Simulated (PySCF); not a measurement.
# A diatomic session: RbAt+

An exercise on one series of results from a longer session: the logs are not shown, and one member is left open.

Method: Rb def2-SVP with ECP28, At def2-SVP with ECP60, scalar-relativistic core potentials; program: PySCF 2.14.0.

Set-up of the first run:

Settings of the job:

* atoms: Rb, At
* charge: 1
* basis: Rb def2-SVP with ECP28, At def2-SVP with ECP60
* Hamiltonian: scalar-relativistic core potentials
* basis functions: 50
* electrons treated: 33
* masses in u: 84.9118, 209.9871
* levels: PBE0, PBE, r²SCAN, PW91, M06, M06-2X, HSE06, HF, MP2, SCS-MP2, CCSD, CCSD(T)
* grid: 80 radial by 434 angular points
* occupations: held fixed by the projection of orbital angular momentum
* dissociation limit: Rb+ + At, each in its ground configuration
* starting distance in angstrom: 3.585
* values of 2S to try: 1, 3

Among the steps run: Input; The PBE0 curve of the state that the search chose; Excited determinants; PBE; r²SCAN (meta-GGA); PW91; M06 (hybrid meta-GGA); M06-2X (hybrid meta-GGA); HSE06; UHF; Correlated methods on the Hartree–Fock reference.

One table of the session follows, with a row left open; its other results are not shown here.

Energy (eV) from each level's lowest point:

```
R (Å)    UHF  UHF-MP2  UHF-SCS-MP2  UHF-CCSD  UHF-CCSD(T)
3.356  0.248    0.189        0.199       n/a          n/a
3.512  0.121    0.081        0.087     0.084        0.081
3.668      ?        ?            ?         ?            ?
3.785  0.021    0.007        0.008     0.007        0.007
3.902  0.006    0.000        0.000     0.000        0.000
4.019  0.000    0.002        0.000     0.001        0.002
4.175  0.002    0.012        0.009     0.011        0.012
4.370  0.013    0.031        0.026     0.030        0.031
4.604  0.031    0.056        0.051     0.055        0.057
4.917  0.056    0.089        0.082       n/a          n/a
```

Q: Estimate the row for R (Å) = 3.668 from the others.

Worked estimate for «UHF». A straight line through the neighbours (3.512, 0.121) and (3.785, 0.021) gives 0.121 + (0.021 − 0.121) × (3.668 − 3.512) / (3.785 − 3.512) = 0.064; a parabola fitted to 4 rows on both sides gives 0.047.

**Answer.** UHF: 0.050; UHF-MP2: 0.026; UHF-SCS-MP2: 0.029; UHF-CCSD: 0.027; UHF-CCSD(T): 0.026. In «UHF» the line misses by +0.014 and the parabola by -0.003.

State 3 has its PBE0 minimum 5.58 eV higher. The other levels ran on the lowest alone.

To keep in mind: The bond is weak, and basis-set superposition, which was not computed, may be a sizeable part of it. At some levels the lowest empty orbital lies below the highest filled one (the two can be of opposite spin).
